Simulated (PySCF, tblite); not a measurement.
**C3H3BrN2OS: geometry, infrared bands and NMR shifts**

Aim: predict the infrared bands and NMR shifts of C3H3BrN2OS (`CSc1nnc(Br)o1`).

Programs: tblite 0.8.0 and PySCF 2.14.0, with density-fitted response routines of our own. Each step states its level of theory. These are calculated values for one molecule in the gas phase, unless marked as measured. Atoms are numbered from 0 throughout.

### 1 The starting structure

11 atoms, charge 0, multiplicity 1; geometry from: force field or distance geometry start.

Bonds of the start (Å): C0–S1 1.79, S1–C2 1.75, C2–N3 1.32, N3–N4 1.38, N4–C5 1.31, C5–Br6 1.91, C5–O7 1.36, O7–C2 1.37, C0–H8 1.10, C0–H9 1.09, C0–H10 1.09.

### 2 Optimising the geometry with GFN2-xTB

The job: settings as JSON, then the geometry in Å.

```
{"job": {"kind": "relax", "xc": "GFN2-xTB", "basis": "xTB"}, "charge": 0, "multiplicity": 1}
C     -2.232500    -0.193800    -0.789100
S     -1.385300     0.285000     0.717900
C      0.281100     0.148400     0.211900
N      0.662300    -0.197400    -1.006400
N      2.041400    -0.180600    -0.981600
C      2.392600     0.191700     0.220200
Br     4.210500     0.394300     0.777200
O      1.331800     0.425100     1.044000
H     -3.315000    -0.159800    -0.612500
H     -1.976900    -1.209800    -1.080800
H     -2.004700     0.499400    -1.602200
```

The run is started by

```console
$ OMP_NUM_THREADS=1 python probes_run.py task.json out
```

This one command runs all jobs of the session in turn.

The log of the run:

```text
step      E/eV     max force
  0    -684.77589    1.996
  1    -684.87218    1.087
  2    -684.89969    0.694
  3    -684.91694    0.350
  4    -684.92726    0.299
  5    -684.93247    0.232
  6    -684.93827    0.285
  7    -684.94557    0.356
  8    -684.95175    0.259
  9    -684.95455    0.129
 10    -684.95549    0.103
 11    -684.95613    0.094
 12    -684.95690    0.077
 13    -684.95766    0.102
 14    -684.95822    0.079
 15    -684.95848    0.029
 16    -684.95856    0.018
 17    -684.95858    0.016
 18    -684.95861    0.018
 19    -684.95864    0.020
 20    -684.95868    0.019
 21    -684.95872    0.018
 22    -684.95876    0.017
 23    -684.95879    0.019
 24    -684.95884    0.024
 25    -684.95890    0.028
 26    -684.95897    0.028
 27    -684.95903    0.019
 28    -684.95907    0.010
 29    -684.95908    0.008
```

Step by step:

| step | energy from step 0 (eV) | largest force (eV/Å) |
| --- | --- | --- |
| 0 | 0.0000 | 1.9959 |
| 1 | -0.0963 | 1.0874 |
| 2 | -0.1238 | 0.6941 |
| 3 | -0.1410 | 0.3501 |
| 4 | -0.1514 | 0.2985 |
| 5 | -0.1566 | 0.2320 |
| 6 | -0.1624 | 0.2850 |
| 7 | -0.1697 | 0.3563 |
| 8 | -0.1759 | 0.2590 |
| 9 | -0.1787 | 0.1287 |
| 10 | -0.1796 | 0.1027 |
| 11 | -0.1802 | 0.0938 |
| 12 | -0.1810 | 0.0770 |
| 13 | -0.1818 | 0.1018 |
| 14 | -0.1823 | 0.0793 |
| 15 | -0.1826 | 0.0291 |
| 16 | -0.1827 | 0.0177 |
| 17 | -0.1827 | 0.0155 |
| 18 | -0.1827 | 0.0179 |
| 19 | -0.1827 | 0.0199 |
| 20 | -0.1828 | 0.0188 |
| 21 | -0.1828 | 0.0180 |
| 22 | -0.1829 | 0.0168 |
| 23 | -0.1829 | 0.0192 |
| 24 | -0.1830 | 0.0240 |
| 25 | -0.1830 | 0.0283 |
| 26 | -0.1831 | 0.0280 |
| 27 | -0.1831 | 0.0188 |
| 28 | -0.1832 | 0.0100 |
| 29 | -0.1832 | 0.0075 |

Close pairs (by a distance rule), those that changed most:

| bond | before (Å) | after (Å) | change (Å) |
| --- | --- | --- | --- |
| C5–Br6 | 1.912 | 1.838 | -0.074 |
| N3–N4 | 1.379 | 1.345 | -0.035 |
| S1–C2 | 1.747 | 1.714 | -0.033 |
| C0–S1 | 1.794 | 1.815 | +0.022 |
| C2–N3 | 1.323 | 1.301 | -0.021 |
| N4–C5 | 1.306 | 1.287 | -0.020 |
| C2–O7 | 1.369 | 1.354 | -0.014 |
| C0–H8 | 1.097 | 1.085 | -0.012 |

The final coordinates are the input of the step that follows.

### 3 Harmonic vibrations with GFN2-xTB

The job: settings as JSON, then the geometry in Å.

```
{"job": {"kind": "ir", "xc": "GFN2-xTB", "basis": "xTB"}, "charge": 0, "multiplicity": 1}
C     -2.197346    -0.190474    -0.786062
S     -1.347524     0.289015     0.744900
C      0.262385     0.144203     0.175182
N      0.653311    -0.209614    -1.014723
N      1.997970    -0.185012    -1.007403
C      2.356010     0.178794     0.173515
Br     4.062367     0.402630     0.819625
O      1.304598     0.411099     0.997679
H     -3.260408    -0.145411    -0.574477
H     -1.898539    -1.197389    -1.056111
H     -1.927399     0.504830    -1.573436
```

The log of the run:

```text
mode    cm-1     km/mol
  1      64.4      2.29
  2      89.6      0.16
  3     120.8      1.42
  4     154.0      8.56
  5     196.1      2.22
  6     289.2      0.19
  7     318.6     10.63
  8     381.0      5.70
  9     529.8      2.50
 10     652.4     13.01
 11     670.6     15.87
 12     732.5      4.68
 13     949.6      0.26
 14     953.4      0.86
 15     958.0     13.27
 16     989.8     17.96
 17    1094.2    119.11
 18    1134.9      2.89
 19    1193.4    100.75
 20    1315.2      0.17
 21    1420.1     10.38
 22    1424.6      1.71
 23    1448.2    162.72
 24    1502.2     83.24
 25    3051.6      0.15
 26    3060.1      0.25
 27    3070.9      0.17
```

The strongest bands and the atoms that carry them (share of the mass-weighted mode):

| cm⁻¹ | km/mol | atoms |
| --- | --- | --- |
| 652 | 13.0 | C5 49 %, N4 31 %, O7 12 % |
| 671 | 15.9 | C2 53 %, N3 27 %, O7 14 % |
| 958 | 13.3 | H8 37 %, H10 15 %, C0 14 %, H9 12 % |
| 990 | 18.0 | O7 45 %, C5 14 %, N4 13 %, N3 11 % |
| 1094 | 119.1 | C5 51 %, O7 16 %, N3 11 %, N4 10 % |
| 1193 | 100.8 | C2 54 %, N3 18 %, O7 11 % |
| 1448 | 162.7 | C2 51 %, N3 30 % |
| 1502 | 83.2 | C5 56 %, N4 37 % |

### 4 Shielding tensors: PBE0/pcSseg-1

Settings changed since step 3:

```diff
@@ -1,2 +1,2 @@
-{"job": {"kind": "ir", "xc": "GFN2-xTB", "basis": "xTB"}, "charge": 0, "multiplicity": 1}
+{"job": {"kind": "nmr", "xc": "PBE0", "basis": "pcSseg-1"}, "charge": 0, "multiplicity": 1}
 C     -2.197346    -0.190474    -0.786062
```

Level: GIAO PBE0/pcSseg-1 NMR shielding, non-relativistic, gas phase.

The log of the run:

```text
coarse grid: 52024 points
cycle   1  E = -3271.9588230867  dE =  4.862e-01  |g| = 9.273e-01  |ddm| = 3.545e+00
cycle   2  E = -3271.8433606603  dE =  1.155e-01  |g| = 1.055e+00  |ddm| = 1.068e+00
cycle   3  E = -3272.0281956946  dE = -1.848e-01  |g| = 3.340e-01  |ddm| = 8.558e-01
cycle   4  E = -3272.0483620495  dE = -2.017e-02  |g| = 1.364e-01  |ddm| = 3.019e-01
cycle   5  E = -3272.0518053040  dE = -3.443e-03  |g| = 3.430e-02  |ddm| = 1.029e-01
cycle   6  E = -3272.0519819757  dE = -1.767e-04  |g| = 4.889e-03  |ddm| = 2.057e-02
cycle   7  E = -3272.0519847942  dE = -2.818e-06  |g| = 2.520e-03  |ddm| = 6.062e-03
final grid: 107752 points
cycle   8  E = -3272.0520085579  dE =  2.365e-06  |g| = 4.026e-03  |ddm| = 5.717e-03
cycle   9  E = -3272.0520012971  dE =  7.261e-06  |g| = 6.825e-03  |ddm| = 8.942e-03
cycle  10  E = -3272.0520124647  dE = -1.117e-05  |g| = 4.279e-04  |ddm| = 5.583e-03
cycle  11  E = -3272.0520125083  dE = -4.360e-08  |g| = 9.716e-05  |ddm| = 4.005e-04
cycle  12  E = -3272.0520125102  dE = -1.897e-09  |g| = 2.205e-05  |ddm| = 8.144e-05
cycle  13  E = -3272.0520125103  dE = -1.110e-10  |g| = 5.953e-06  |ddm| = 2.170e-05
converged SCF energy = -3272.0520125103

GIAO shielding tensors (ppm)
atom      isotropic    diamagn.    paramagn.     s11        s22        s33       span
  0 C      166.688     250.713     -84.025    154.235    162.828    183.001     28.766
  1 S      505.530    1055.971    -550.440    312.659    461.955    741.977    429.318
  2 C        9.708     259.489    -249.782    -68.395     26.122     71.397    139.793
  3 N      -71.402     327.101    -398.503   -272.099   -100.286    158.179    430.278
  4 N      -87.159     323.887    -411.046   -314.221   -105.366    158.109    472.329
  5 C       24.708     254.117    -229.409    -56.430     47.881     82.674    139.105
  6 Br    2082.711    3118.034   -1035.323   1501.593   1841.290   2905.249   1403.656
  7 O        0.709     399.489    -398.780   -105.843    -43.538    151.509    257.352
  8 H       29.464      27.985       1.478     24.382     26.550     37.459     13.077
  9 H       28.658      29.916      -1.258     23.614     26.477     35.882     12.268
 10 H       28.652      29.754      -1.102     23.606     26.472     35.877     12.271
```

It took 88 s on 1 thread, shared host.

Shifts follow as δ = σ(reference) − σ, with reference shieldings (ppm) from runs at the same level and on the same kind of geometry: ¹H TMS 31.72, ¹³C TMS 186.9, ¹⁵N NH3 267.7, ¹⁷O H2O 336.1, ³³S CS2 504, ⁷⁹Br HBr 2622. The references are single molecules in the gas phase, so shifts against H2O, NH3, PH3, H3PO4 or CFCl3 are not on the usual liquid scales and can be off by tens of ppm. Atoms listed in one row are averaged.

| atoms | environment | σ (ppm) | δ (ppm) | δ scaled to CDCl3 |
| --- | --- | --- | --- | --- |
| C2 | aromatic carbon bearing sulfur | 9.7 | 177.2 | 166.6 |
| C5 | aromatic carbon bearing bromine | 24.7 | 162.2 | 141.6 |
| C0 | methyl carbon bonded to S | 166.7 | 20.2 | 13.4 |
| H8, H9, H10 | hydrogen on a methyl carbon bonded to S | 28.92 | 2.79 | 2.74 |
| S1 | sulfide sulfur | 506 | -2 | – |
| N4 | pyridine-type nitrogen of an azole | -87.2 | 354.9 | – |
| N3 | pyridine-type nitrogen of an azole | -71.4 | 339.1 | – |
| Br6 | bromine bonded to C | 2083 | 539 | – |
| O7 | aromatic ring oxygen | 0.7 | 335.4 | – |

The scaled column applies a straight-line fit of computed shieldings to shifts measured in CDCl3, with any fitted terms for Cl, Br or S neighbours (root-mean-square error 0.16 ppm for H, 1.9 ppm for C).

Charges from the same density, by scheme (e):

| atoms | Mulliken | IAO | Hirshfeld | ESP fit |
| --- | --- | --- | --- | --- |
| C0 | -0.37 | -0.50 | -0.11 | -0.37 |
| S1 | 0.11 | 0.23 | 0.06 | -0.17 |
| C2 | 0.27 | 0.14 | 0.10 | 0.67 |
| N3 | -0.29 | -0.25 | -0.15 | -0.23 |
| N4 | -0.23 | -0.20 | -0.15 | -0.41 |
| C5 | 0.36 | 0.16 | 0.10 | 0.39 |
| Br6 | 0.01 | 0.13 | 0.06 | 0.03 |
| O7 | -0.36 | -0.25 | -0.07 | -0.37 |

Mayer bond orders: C0–S1 0.99, S1–C2 1.06, C2–N3 1.58, N3–N4 1.16, N4–C5 1.67, C5–Br6 1.05, C5–O7 1.05, O7–C2 1.05.

Ring of atoms C2, N3, N4, C5, O7: NICS(0) -8.7, NICS(1) -9.1, NICS(1)zz -22.1 ppm (means of both faces).

The fields below are evaluated on a grid from the run's orbitals.

Frontier orbitals at PBE0/pcSseg-1, with the share of their density that lies nearest to each atom:

| orbital | energy (eV) | lies on |
| --- | --- | --- |
| HOMO | -7.01 | S1 43 %; N3 15 %; C5 11 % |
| LUMO | -0.74 | C2, C5 about 25 % each; O7 16 %; N4 13 % |

ELF in a plane through or near 9 of the atoms.

Values, 10 rows by 14 columns:
```
0.00 0.00 0.00 0.00 0.00 0.00 0.00 0.00 0.00 0.00 0.00 0.00 0.00 0.00
0.00 0.00 0.00 0.00 0.00 0.01 0.00 0.25 0.51 0.08 0.00 0.00 0.00 0.00
0.00 0.00 0.25 0.27 0.01 0.51 0.02 0.64 0.93 0.29 0.00 0.00 0.00 0.00
0.00 0.11 0.80 0.81 0.05 0.90 0.26 0.55 0.65 0.24 0.46 0.07 0.00 0.00
0.00 0.17 0.28 0.19 0.50 0.78 0.28 0.87 0.72 0.61 1.00 0.83 0.00 0.00
0.00 0.26 0.37 0.22 0.22 0.45 0.78 0.34 0.36 0.64 0.94 0.48 0.00 0.00
0.00 0.24 0.84 0.57 0.31 0.43 0.17 0.90 0.06 0.52 0.08 0.01 0.00 0.00
0.00 0.00 0.26 0.02 0.75 0.95 0.25 0.88 0.01 0.03 0.01 0.00 0.00 0.00
0.00 0.00 0.00 0.00 0.49 0.72 0.02 0.18 0.00 0.00 0.00 0.00 0.00 0.00
0.00 0.00 0.00 0.00 0.00 0.00 0.00 0.00 0.00 0.00 0.00 0.00 0.00 0.00
```
The map spans 13.6 Å across and 7.9 Å up, centred on the molecule. Atoms in the plane (x, y in Å): C0 (2.3, 0.0), S1 (1.1, 1.3), C2 (-0.4, 0.4), N3 (-0.5, -0.9), N4 (-1.8, -1.2), C5 (-2.4, -0.1), Br6 (-4.2, 0.2), O7 (-1.6, 1.0), H8 (3.3, 0.4).

log10 of the density (e/Å³) in the same plane.

Values, 10 rows by 14 columns:
```
-4.0 -4.0 -3.8 -4.0 -4.0 -4.0 -4.0 -3.2 -2.9 -3.5 -4.0 -4.0 -4.0 -4.0
-4.0 -4.0 -3.5 -3.4 -3.6 -2.8 -2.7 -1.8 -1.5 -2.2 -3.6 -4.0 -4.0 -4.0
-4.0 -3.0 -2.0 -2.0 -2.1 -1.2 -1.7 -0.8 -0.3 -1.4 -2.8 -3.9 -4.0 -4.0
-3.8 -2.0 -0.8 -0.7 -1.1  0.5 -0.4 -0.1  1.5 -0.8 -1.4 -2.6 -4.0 -4.0
-3.2 -1.5  0.2  0.5 -0.2  0.6  0.3  0.1  0.0  0.0  0.1 -1.7 -3.8 -4.0
-3.2 -1.4  0.3  0.5  0.4  0.0  0.3 -0.3 -0.5  1.8 -0.3 -1.9 -3.8 -4.0
-3.4 -1.9 -0.8 -0.7 -0.4  1.9  0.6 -0.1 -1.1 -0.5 -1.5 -2.7 -4.0 -4.0
-4.0 -3.0 -2.1 -2.0 -0.9  0.0 -0.6 -0.9 -2.1 -2.0 -2.6 -3.7 -4.0 -4.0
-4.0 -4.0 -3.5 -3.2 -1.8 -1.3 -1.9 -2.1 -3.1 -3.2 -3.6 -4.0 -4.0 -4.0
-4.0 -4.0 -4.0 -4.0 -3.6 -3.1 -3.7 -4.0 -4.0 -4.0 -4.0 -4.0 -4.0 -4.0
```
The map spans 13.6 Å across and 7.9 Å up, centred on the molecule. Atoms in the plane (x, y in Å): C0 (2.3, 0.0), S1 (1.1, 1.3), C2 (-0.4, 0.4), N3 (-0.5, -0.9), N4 (-1.8, -1.2), C5 (-2.4, -0.1), Br6 (-4.2, 0.2), O7 (-1.6, 1.0), H8 (3.3, 0.4).

On the surface of density 0.002 e/bohr³ the electrostatic potential runs from -1.63 V near N4 to 1.38 V near Br6.

### 5 What came out

| quantity | value |
| --- | --- |
| strongest single infrared mode (GFN2-xTB) | 1448 cm⁻¹, 163 km/mol |
| zero-point energy (GFN2-xTB) | 39.7 kcal/mol |
| ¹³C shifts against TMS (PBE0/pcSseg-1) | 177.2, 162.2, 20.2 ppm |
| ¹H shifts against TMS (PBE0/pcSseg-1, means over atoms taken as alike) | 2.79 ppm |
| ³³S shifts against CS2 (PBE0/pcSseg-1) | -2 ppm |
| ¹⁵N shifts against NH3 (PBE0/pcSseg-1) | 354.9, 339.1 ppm |
| ⁷⁹Br shifts against HBr (PBE0/pcSseg-1) | 539 ppm |
| ¹⁷O shifts against H2O (PBE0/pcSseg-1) | 335.4 ppm |
| surface potential, least and greatest | -1.63 V and 1.38 V |

**Reading.** The optimisation took 29 steps and gained 0.183 eV; among the close pairs (by a distance rule), C5–Br6 changed most, from 1.912 to 1.838 Å. All 27 modes are real, so the xTB geometry is a minimum. The strongest single mode, at 1448 cm⁻¹, moves mainly C2 and N3. Unscaled tight-binding wavenumbers are off by several per cent, some by more. Its intensities can rank the bands wrongly. C5 stands next to heavy halogen, whose spin-orbit shielding this run leaves out, so the computed shift lies too far downfield, most of all for carbon beside Br or I. At PBE0/pcSseg-1: The widest tensor belongs to Br6: span 1404 ppm, with a paramagnetic part of -1035 ppm. NICS(1)zz of -22 ppm above the planar ring from C2 marks a diatropic (aromatic) ring current. At PBE0/pcSseg-1, counted by nearest atom on the grid, the HOMO lies on S1 43 %; N3 15 %, the LUMO on C2, C5 about 25 % each; O7 16 %. Spin-orbit coupling is left out, which matters for shieldings and couplings at and beside the heavy atoms.
